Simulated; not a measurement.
# VOsO4: one candidate structure, part 3 of 3

Aim: relax VOsO4 from this start, zircon type (I4_1/amd, No. 141), and see where it ends.

DFT PBE, scalar-relativistic, plane waves, PAW. The steps go on from the part before.

**4. The relaxation**

input.yaml reads:

```yaml
crystal:
  lattice:
    - [-3.0445637118, 3.0445637118, 3.6587209063]
    - [3.0445637118, -3.0445637118, 3.6587209063]
    - [3.0445637118, 3.0445637118, -3.6587209063]
  atoms:
    - { symbol: V, position: [0.75, 0.25, 0.5], spin: 0.21 }
    - { symbol: V, position: [0.0, 0.0, 0.0], spin: 0.21 }
    - { symbol: Os, position: [0.25, 0.75, 0.5] }
    - { symbol: Os, position: [0.5, 0.5, 0.0] }
    - { symbol: O, position: [0.1043626819, 0.3101603577, 0.7942023242] }
    - { symbol: O, position: [0.0601603577, 0.7659580336, 0.7057976758] }
    - { symbol: O, position: [0.5159580336, 0.3101603577, 0.2057976758] }
    - { symbol: O, position: [0.0601603577, 0.3543626819, 0.2942023242] }
    - { symbol: O, position: [0.6456373181, 0.9398396423, 0.7057976758] }
    - { symbol: O, position: [0.6898396423, 0.8956373181, 0.2057976758] }
    - { symbol: O, position: [0.2340419664, 0.9398396423, 0.2942023242] }
    - { symbol: O, position: [0.6898396423, 0.4840419664, 0.7942023242] }
basis:
  ecutwfc: 420
kpoints:
  mp_grid: { grid: [10, 10, 10] }
hamiltonian:
  xc: pbe
scf:
  occupations: { method: gaussian, width: 0.1 }
output:
  forces: true
  stress: true
  eigenvalues: true
  populations: true
magnetization:
  spin_polarized: true
relax:
  adjacent_minimum: "off"
  f_tol: 0.01
  max_steps: 80
  cell: { stress_tol: 0.05 }
```

Command:

```sh
$ dft run input.yaml --threads 1 --pin off --max-ram 2560MiB --backend cpu --events-out ev --progress --plain --runs-dir out
```

Output:

```text
Warning: RAYON_NUM_THREADS=1 ignored (pool sized by the plan → 1); use --threads N
Engine: dft, aarch64-unknown-linux-gnu
Pseudopotentials: kind: paw
Pseudopotential: V, paw, valence charge 13, recommended cutoff 420 eV (normal), V.paw
Pseudopotential: Os, paw, valence charge 16, recommended cutoff 420 eV (normal), Os.paw
Pseudopotential: O, paw, valence charge 6, recommended cutoff 420 eV (normal), O.paw
Functional definition: PBE
  parameter kappa = 0.804
  parameter beta = 0.06672455060314922
  exchange = pbe_x(kappa = kappa, mu = beta*pi^2/3)
  correlation = pbe_c(beta = beta)
Crystal: 12 atoms, lattice volume = 135.656 Å³
Basis set: ecut = 420 eV, 2693 PW (Γ), exchange–correlation on 80×80×80 points (8 copies of the dense FFT grid, shifted against one another)
Bands: 66, of which v1, the nominal top of the filled ones, is band 53 counted from 1 (52 counted from 0)
Symmetry: 16 space group operations
Space group: I41/amd (ITA 141), of the structure as read, at distance tolerance 5.1e-5 Å
Magnetic group: BNS 141.551 (UNI 1211), of the structure as read, at distance tolerance 5.1e-5 Å
k-points: 102 of 1000
Non-local potential: V, projectors of the file, l = 0: 3, l = 1: 2, l = 2: 3, l = 3: 1
Non-local potential: Os, projectors of the file, l = 0: 3, l = 1: 2, l = 2: 2, l = 3: 1
Non-local potential: O, projectors of the file, l = 0: 2, l = 1: 2, l = 2: 1
PAW form: soft (Blöchl's): semilocal exchange-correlation on the pseudo side does not see the compensation charge
PAW one-centre angular grid: V, 590 points (default); XC on 64 Gauss nodes
PAW one-centre angular grid: Os, 590 points (default); XC on 64 Gauss nodes
PAW one-centre angular grid: O, 110 points (default); XC on 64 Gauss nodes
Initial density: superposition of atomic densities (chi_scale 0.1, normalization cell, long waves kept (reshape's long-wave potential 0.00 eV rms))
Starting moments: Σ|m| = 0.42 μB on 2 of 12 sites
Initial wavefunctions: pseudopotential atomic-orbital guess
Functional: x = pbe(κ = 0.804, μ = 0.2195149727645171), c = pbe(β = 0.06672455060314922)
SCF iter   1: F=—  HF=-33128.349923 eV  |F-HF|=—  |Δ(HF+E_count)|=         —  Δρ=3.61e-2 (↑3.61e-2 ↓3.61e-2)  dr2=8.04e0  dr2_m=5.43e-3  M=0.312 μB ∫|m|=0.527 μB  β_m=0.30  ethr=3.10e-3  ⟨swp⟩=5.6  Hψ=44050  notcnv=0
Mixer restart at iter 1: flushing history
preconditioner: auto → Kerker (q_TF=auto, 2.618 Å⁻¹)  [metal: Δε(μ)=0.001 eV  Ē_g=9.507 eV  σ=0.100 eV  W_gap=0.01  n_scr=42 (ndim 8)  ℏωp=27.4 eV  f_vac=0.000  D(μ)=8.09/eV (n_scr^D=78)]
spin=Collinear: Kerker preconditioning applied to the charge; magnetization (m = ρ↑ − ρ↓) channel mixes plain (no charge-response kernel on spin).
SCF iter   2: F=—  HF=-33128.328490 eV  |F-HF|=—  |Δ(HF+E_count)|=   2.14e-2  Δρ=2.56e-2 (↑2.51e-2 ↓2.56e-2)  dr2=3.71e0  dr2_m=2.42e-3  M=0.273 μB ∫|m|=0.534 μB  β_m=0.55  ethr=3.10e-3  ⟨swp⟩=2.0  Hψ=17323  notcnv=0  defer=583
SCF iter   3: F=—  HF=-33128.303326 eV  |F-HF|=—  |Δ(HF+E_count)|=   2.52e-2  Δρ=9.33e-3 (↑9.29e-3 ↓9.33e-3)  dr2=1.05e0  dr2_m=4.53e-4  M=0.240 μB ∫|m|=0.579 μB  β_m=0.59  ethr=3.10e-3  ⟨swp⟩=2.8  Hψ=21858  notcnv=0  defer=578
SCF iter   4: F=—  HF=-33128.018540 eV  |F-HF|=—  |Δ(HF+E_count)|=   2.85e-1  Δρ=5.41e-3 (↑5.41e-3 ↓4.98e-3)  dr2=9.86e-2  dr2_m=3.72e-4  M=0.178 μB ∫|m|=0.600 μB  β_m=0.79  ethr=9.88e-4  ⟨swp⟩=2.8  Hψ=21595  notcnv=0  defer=671
SCF iter   5: F=—  HF=-33128.150589 eV  |F-HF|=—  |Δ(HF+E_count)|=         —  Δρ=1.93e-3 (↑1.93e-3 ↓1.83e-3)  dr2=1.32e-2  dr2_m=5.89e-4  M=0.137 μB ∫|m|=0.568 μB  β_m=0.79  ethr=9.30e-5  ⟨swp⟩=2.0  Hψ=25849  notcnv=0  defer=671
Mixer restart at iter 5: flushing history
SCF iter   6: F=—  HF=-33128.152565 eV  |F-HF|=—  |Δ(HF+E_count)|=   1.98e-3  Δρ=1.48e-3 (↑1.48e-3 ↓1.03e-3)  dr2=8.74e-3  dr2_m=2.91e-4  M=0.117 μB ∫|m|=0.553 μB  β_m=0.86  ethr=1.25e-5  ⟨swp⟩=2.0  Hψ=20206  notcnv=0  defer=671
SCF iter   7: F=—  HF=-33128.153471 eV  |F-HF|=—  |Δ(HF+E_count)|=   9.06e-4  Δρ=1.10e-3 (↑8.83e-4 ↓1.10e-3)  dr2=3.95e-3  dr2_m=1.64e-4  M=0.103 μB ∫|m|=0.537 μB  β_m=0.80  ethr=8.24e-6  ⟨swp⟩=2.0  Hψ=21041  notcnv=0  defer=671
SCF iter   8: F=—  HF=-33128.153406 eV  |F-HF|=—  |Δ(HF+E_count)|=   6.49e-5  Δρ=4.62e-4 (↑2.43e-4 ↓4.62e-4)  dr2=1.15e-3  dr2_m=1.88e-5  M=0.091 μB ∫|m|=0.522 μB  β_m=0.90  ethr=3.73e-6  ⟨swp⟩=2.0  Hψ=19512  notcnv=0  defer=671
SCF iter   9: F=—  HF=-33128.153456 eV  |F-HF|=—  |Δ(HF+E_count)|=   4.95e-5  Δρ=2.78e-4 (↑2.56e-4 ↓2.78e-4)  dr2=9.83e-5  dr2_m=7.35e-5  M=0.084 μB ∫|m|=0.509 μB  β_m=0.95  ethr=1.08e-6  ⟨swp⟩=2.0  Hψ=18388  notcnv=0  defer=670
SCF iter  10: F=—  HF=-33128.153095 eV  |F-HF|=—  |Δ(HF+E_count)|=   3.60e-4  Δρ=4.86e-4 (↑4.86e-4 ↓7.75e-5)  dr2=5.66e-4  dr2_m=5.87e-5  M=0.070 μB ∫|m|=0.477 μB  β_m=0.95  ethr=9.28e-8  ⟨swp⟩=2.1  Hψ=23570  notcnv=0  defer=670
SCF iter  11: F=—  HF=-33128.153145 eV  |F-HF|=—  |Δ(HF+E_count)|=   4.93e-5  Δρ=1.95e-4 (↑1.95e-4 ↓1.44e-4)  dr2=2.04e-5  dr2_m=3.44e-5  M=0.070 μB ∫|m|=0.467 μB  β_m=0.36  ethr=9.28e-8  ⟨swp⟩=2.0  Hψ=24188  notcnv=0  defer=666
SCF iter  12: F=—  HF=-33128.153153 eV  |F-HF|=—  |Δ(HF+E_count)|=   8.53e-6  Δρ=1.45e-4 (↑1.25e-4 ↓1.45e-4)  dr2=3.35e-6  dr2_m=2.21e-5  M=0.066 μB ∫|m|=0.447 μB  β_m=0.20  ethr=1.93e-8  ⟨swp⟩=2.0  Hψ=21985  notcnv=0  defer=659
SCF iter  13: F=—  HF=-33128.153169 eV  |F-HF|=—  |Δ(HF+E_count)|=   1.62e-5  Δρ=1.06e-4 (↑1.02e-4 ↓1.06e-4)  dr2=2.62e-6  dr2_m=1.20e-5  M=0.062 μB ∫|m|=0.418 μB  β_m=0.32  ethr=3.16e-9  ⟨swp⟩=2.2  Hψ=24569  notcnv=0  defer=659
SCF iter  14: F=—  HF=-33128.153194 eV  |F-HF|=—  |Δ(HF+E_count)|=   2.51e-5  Δρ=9.04e-5 (↑6.36e-5 ↓9.04e-5)  dr2=2.72e-6  dr2_m=6.20e-6  M=0.053 μB ∫|m|=0.366 μB  β_m=0.91  ethr=2.47e-9  ⟨swp⟩=3.0  Hψ=30251  notcnv=0  defer=659
SCF iter  15: F=—  HF=-33128.153242 eV  |F-HF|=—  |Δ(HF+E_count)|=   4.72e-5  Δρ=4.85e-5 (↑4.49e-5 ↓4.85e-5)  dr2=8.01e-7  dr2_m=2.55e-6  M=0.034 μB ∫|m|=0.240 μB  β_m=0.95  ethr=2.47e-9  ⟨swp⟩=3.4  Hψ=32380  notcnv=0  defer=656
SCF iter  16: F=—  HF=-33128.153263 eV  |F-HF|=—  |Δ(HF+E_count)|=   2.18e-5  Δρ=4.11e-5 (↑2.32e-5 ↓4.11e-5)  dr2=3.20e-6  dr2_m=7.74e-7  M=0.018 μB ∫|m|=0.129 μB  β_m=0.98  ethr=7.56e-10  ⟨swp⟩=3.4  Hψ=35831  notcnv=0  defer=648
SCF iter  17: F=—  HF=-33128.153271 eV  |F-HF|=—  |Δ(HF+E_count)|=   7.27e-6  Δρ=2.16e-5 (↑2.16e-5 ↓1.61e-5)  dr2=1.10e-6  dr2_m=1.67e-7  M=0.007 μB ∫|m|=0.056 μB  β_m=0.99  ethr=7.56e-10  ⟨swp⟩=3.0  Hψ=34398  notcnv=0  defer=644
SCF iter  18: F=—  HF=-33128.153272 eV  |F-HF|=—  |Δ(HF+E_count)|=   1.57e-6  Δρ=1.04e-5 (↑1.01e-5 ↓1.04e-5)  dr2=5.03e-7  dr2_m=5.11e-9  M=0.001 μB ∫|m|=0.010 μB  β_m=0.97  ethr=7.56e-10  ⟨swp⟩=3.0  Hψ=30468  notcnv=0  defer=644
SCF iter  19: F=—  HF=-33128.153272 eV  |F-HF|=—  |Δ(HF+E_count)|=   9.91e-8  Δρ=4.93e-6 (↑2.53e-6 ↓4.93e-6)  dr2=4.29e-8  dr2_m=9.11e-9  M=0.003 μB ∫|m|=0.018 μB  β_m=0.98  ethr=4.74e-10  ⟨swp⟩=2.0  Hψ=23333  notcnv=0  defer=643
SCF iter  20: F=—  HF=-33128.153272 eV  |F-HF|=—  |Δ(HF+E_count)|=   1.44e-7  Δρ=3.18e-6 (↑1.58e-6 ↓3.18e-6)  dr2=3.24e-8  dr2_m=1.87e-9  M=0.001 μB ∫|m|=0.007 μB  β_m=0.99  ethr=4.05e-11  ⟨swp⟩=3.0  Hψ=30441  notcnv=0  defer=643
SCF iter  21: F=—  HF=-33128.153272 eV  |F-HF|=—  |Δ(HF+E_count)|=   2.66e-8  Δρ=4.51e-7 (↑4.47e-7 ↓4.51e-7)  dr2=6.06e-10  dr2_m=1.08e-10  M=0.000 μB ∫|m|=0.000 μB  β_m=1.00  ethr=3.06e-11  ⟨swp⟩=3.0  Hψ=30374  notcnv=0  defer=643
SCF iter  22: F=-33128.153272 eV  HF=-33128.153272 eV  |F-HF|=4.55e-9  |Δ(HF+E_count)|=  6.55e-11  Δρ=8.34e-7 (↑8.34e-7 ↓7.32e-7)  dr2=4.98e-9  dr2_m=4.75e-11  M=-0.000 μB ∫|m|=0.001 μB  ethr=1.00e-12  ⟨swp⟩=6.6  Hψ=51234  notcnv=0
SCF 1 converged in 22 iterations: F = -33128.153272 eV  dr2 = 4.98e-9
relax step   1: F+E_penalty+E_count = -33128.15327240 eV  Δ(F+E_penalty+E_count) = +0.000e0 eV  max|allowed force component| = 2.305e-2 eV/Å  Δτ_max = 0.0000 Å  P = -0.175 GPa  Ω = 135.656 Å³  (22 SCF iters, dr2 threshold 1.00e-7 eV, accepted)
[... 16 lines left out ...]
relax step   2: F+E_penalty+E_count = -33128.15420676 eV  Δ(F+E_penalty+E_count) = -9.344e-4 eV  max|allowed force component| = 2.121e-2 eV/Å  Δτ_max = 0.0013 Å  P = -0.049 GPa  Ω = 135.515 Å³  energy of the carried Pulay correction = +6.349e-4 eV  (7 SCF iters, dr2 threshold 2.41e-7 eV, accepted)
[... 15 lines left out ...]
relax step   3: F+E_penalty+E_count = -33128.15468381 eV  Δ(F+E_penalty+E_count) = -4.770e-4 eV  max|allowed force component| = 1.811e-3 eV/Å  Δτ_max = 0.0010 Å  P = +0.026 GPa  Ω = 135.429 Å³  energy of the carried Pulay correction = +1.027e-3 eV  (9 SCF iters, dr2 threshold 2.81e-8 eV, accepted)
[... 15 lines left out ...]
relax step   4: F+E_penalty+E_count = -33128.15362698 eV  Δ(F+E_penalty+E_count) = +1.057e-3 eV  max|allowed force component| = 1.777e-3 eV/Å  Δτ_max = 0.0000 Å  P = +0.013 GPa  Ω = 135.429 Å³  stress off target by 1.34e-2 GPa  SCF on the basis re-selected at this cell (its energy is not comparable with the rows above)  (8 SCF iters)
basis re-selected at this cell: Δ(F+E_penalty+E_count) = +1.057e-3 eV, ΔP = -0.014 GPa vs the last step (what re-selecting the basis moved, of the pressure what is left beyond the Pulay correction that the steps carried, after the strain that the cell walked since its last selection, with what the two solves' SCF thresholds leave and, on support functions, any second-order correction that the steps lacked; it is no measure of the basis error at this ecutwfc). This SCF's stress stands 1.34e-2 GPa from its target on what of the cell is left free (relax.cell.stress_tol is 5.00e-2 GPa) and its largest allowed force component is 1.78e-3 eV/Å (relax.f_tol is 1.00e-2 eV/Å): within both
SCF converged after 8 iterations
Magnetization: -0.0000 μB (53.0000 up, 53.0000 down)
Absolute magnetization: 0.0002 μB (∫|ρ↑−ρ↓|, with the PAW one-centre terms)
Spin contamination: 0.0000 ħ² per cell (⟨S²⟩ above its minimum at these occupations)
Per-site moments (μB) at R_I (Å): [(-3.287400002946479e-5, 0.7603090032993114), (-3.287400002966328e-5, 0.7603090032993114), (1.0018740197473903e-5, 0.7719340637466277), (1.001874019745166e-5, 0.7719340637466275), (3.4852324002557416e-6, 0.760309003299312), (3.485232400368106e-6, 0.7603090032993114), (3.48523240033101e-6, 0.7603090032993114), (3.4852324001871256e-6, 0.7603090032993114), (3.4852324001513533e-6, 0.7603090032993116), (3.4852324003530403e-6, 0.7603090032993118), (3.4852324002466927e-6, 0.7603090032993115), (3.485232400297656e-6, 0.7603090032993117)]
Free energy (F): -33128.153627 eV
Harris-Foulkes:  -33128.153627 eV  (|F-HF|=1.02e-10)
Internal energy: -33128.120468 eV  (E = F + TS)
E sigma→0 (E₀):  -33128.137047 eV
Entropy (-TS):   -0.033159 eV (-2.763 meV/atom)
Fermi energy:    11.621582 eV
--- Per-component energies (eV) ---
  E_band       = -1003.168993
  E_kinetic    = 3179.668252
  E_local      = -7721.336313  (includes V_loc(G=0)·N_el)
  E_nonlocal   = 286.356627
  E_hartree    = 2989.244434
  E_xc         = -1372.443386
  E_vxc        = -1635.712952  (∫ρ·V_xc dr)
  E_paw        = -21507.927425  (= ΣΔE_a)
  E_vpaw       = -1090.653094  (= ΣTr[D̂ρ^β])
  E_aug_tail   = 0.019385  (compensation charges beyond the density's cutoff)
  E_ewald      = -8981.702040
  E_smearing   = -0.033159  (= −TS)
  E_closure    = 0.000000  (closes the sum)
  Σ components = -33128.153627   (vs F -33128.153627, Δ=0.00e0)
--- Forces (eV/Å), atoms counted from 1 ---
  atom   1  V      0.00000000     0.00000000     0.00000000
  atom   2  V     -0.00000000     0.00000000     0.00000000
  atom   3  Os     0.00000000    -0.00000000     0.00000000
  atom   4  Os    -0.00000000    -0.00000000     0.00000000
  atom   5  O      0.00000000    -0.00003051    -0.00177691
  atom   6  O      0.00003051     0.00000000    -0.00177691
  atom   7  O      0.00000000     0.00003051    -0.00177691
  atom   8  O     -0.00003051     0.00000000    -0.00177691
  atom   9  O     -0.00000000     0.00003051     0.00177691
  atom  10  O      0.00003051     0.00000000     0.00177691
  atom  11  O     -0.00000000    -0.00003051     0.00177691
  atom  12  O     -0.00003051    -0.00000000     0.00177691
  max |Σ_I F_I| component: 1.69e-17 eV/Å
--- Stress (GPa, compression-positive) ---
        0.012448       0.000000      -0.000000
        0.000000       0.012448      -0.000000
        0.000000       0.000000       0.013360
  P = ⅓ Tr σ = 0.0128 GPa (0.128 kbar)
--- Band table (eV; the first three rows and the last of 204) ---
  k-point 0 ↑: bands = ["-75.8601", "-75.8591", "-54.0499", "-54.0467", "-35.7304", "-35.7211", "-35.1623", "-35.1623", "-35.1478", "-35.1478", "-27.9498", "-27.9498", "-27.9278", "-27.9278", "-27.8689", "-27.8631", "-9.0572", "-7.9925", "-7.7599", "-7.4656", "-7.4656", "-7.4644", "-7.4281", "-7.4281", "3.0344", "3.2143", "4.3296", "4.3713", "4.7386", "4.7653", "4.7653", "4.9715", "5.2560", "5.2560", "5.2821", "5.2821", "5.3623", "6.6359", "6.8035", "7.0821", "7.0821", "7.3069", "7.7379", "7.7379", "8.5769", "8.5769", "8.6390", "8.8250", "10.2622", "10.3385", "10.4268", "10.6151", "11.3882", "12.3343", "12.3580", "12.3580", "12.8198", "12.9620", "13.0290", "13.0290", "13.2740", "13.6521", "13.9242", "13.9242", "14.6511", "14.6511"]
[... 3 lines left out ...]
--- Relaxed structure (3 steps of the walk, 3 accepted, 1 SCFs on fresh bases) ---
  F+E_penalty+E_count = -33128.15362698 eV   max|allowed force component| = 1.777e-3 eV/Å   (the final SCF, on the basis selected at the relaxed cell)
  cell:  # Å, volume = 135.4287 Å³
    - [-3.04185732225655, 3.04185732225655, 3.6590886923058092]
    - [3.04185732225655, -3.04185732225655, 3.6590886923058092]
    - [3.04185732225655, 3.04185732225655, -3.6590886923058092]
  atoms:
    - { symbol: V, position: [0.75, 0.25000000000000006, 0.5] }
    - { symbol: V, position: [-1.2347236008748925e-21, -1.9766212058607415e-21, -7.418976049858833e-22] }
    - { symbol: Os, position: [0.25000000000000006, 0.75, 0.5] }
    - { symbol: Os, position: [0.5, 0.5, -7.418976049859594e-22] }
    - { symbol: O, position: [0.10416888280044831, 0.3098907649043222, 0.7942781178961262] }
    - { symbol: O, position: [0.05989076490432209, 0.765612647008196, 0.7057218821038739] }
    - { symbol: O, position: [0.5156126470081961, 0.30989076490432216, 0.20572188210387388] }
    - { symbol: O, position: [0.05989076490432212, 0.35416888280044817, 0.2942781178961261] }
    - { symbol: O, position: [0.6458311171995517, 0.9401092350956779, 0.705721882103874] }
    - { symbol: O, position: [0.6901092350956779, 0.8958311171995518, 0.20572188210387388] }
    - { symbol: O, position: [0.23438735299180383, 0.9401092350956779, 0.2942781178961261] }
    - { symbol: O, position: [0.6901092350956779, 0.484387352991804, 0.7942781178961262] }
--- Löwdin populations: 12 sites ---
  site symbol       q [e]    m [muB]
     0      V     11.7188    -0.0000
     1      V     11.7188    -0.0000
     2     Os     14.6549     0.0000
     3     Os     14.6549     0.0000
     4      O      6.6010     0.0000
     5      O      6.6010     0.0000
     6      O      6.6010     0.0000
     7      O      6.6010     0.0000
     8      O      6.6010     0.0000
     9      O      6.6010     0.0000
    10      O      6.6010     0.0000
    11      O      6.6010     0.0000
  spilling = 0.004196 (of n_electrons = 106.000000)
```

It took 13 min on 1 thread of Arm Neoverse V2, shared host; peak memory 1.3 GiB.

The steps of the relaxation:

```csv
step,E - E(step 1) (eV/cell),largest force component (eV/Å),pressure (GPa),volume (Å³)
1,0.0000,0.0230,-0.18,135.66
2,-0.0009,0.0212,-0.05,135.52
3,-0.0014,0.0018,0.03,135.43
4,-0.0004,0.0018,0.01,135.43
```

Step 1 is the start. Step 4 repeats the geometry before it on a plane-wave basis chosen anew for that cell, so its energy need not be comparable with the rows above.

Lengths and angles in the start's conventional setting:

|  | before | after | change |
| --- | --- | --- | --- |
| a (Å) | 6.089 | 6.084 | -0.1 % |
| b (Å) | 6.089 | 6.084 | -0.1 % |
| c (Å) | 7.317 | 7.318 | 0.0 % |
| volume (Å³/atom) | 11.30 | 11.29 | -0.2 % |
| shortest distance (Å) | 1.845 | 1.843 | -0.1 % |
| space group (0.01 Å) | I4_1/amd | I4_1/amd | same |

Forces and stress were held to the start's 16 operations: a distortion of lower symmetry was not tested.

Site by site:

```csv
atom,Löwdin electrons
V1,11.72
V2,11.72
Os3,14.65
Os4,14.65
O5,6.60
O6,6.60
O7,6.60
O8,6.60
O9,6.60
O10,6.60
O11,6.60
O12,6.60
```

The Löwdin counts miss 0.44 of the 106 electrons, which the atomic orbitals do not span, so they are no charges.

**5. Results**

The summary covers parts 1 to 3. Changes of volume or cell count from the first structure of part 1.

Formation energies count from the elements, computed with the same settings in runs not shown here.

```
                          quantity                                                                      value
               cell (conventional)  a = 6.084 Å, b = 6.084 Å, c = 7.318 Å, α = 90.00°, β = 90.00°, γ = 90.00°
                       space group                                                         I4_1/amd (No. 141)
                            volume                                                              11.29 Å³/atom
                   gap on the mesh                                                               none (metal)
formation energy from the elements                                                             -1.206 eV/atom
```

**Reading.** The space group stayed I4_1/amd, and from the first guess the volume went from 10.69 to 11.29 Å³/atom. With -1.21 eV/atom it lies under the elements, which doesn't yet make it stable against other compounds of them. Spin-orbit coupling is left out for Os.
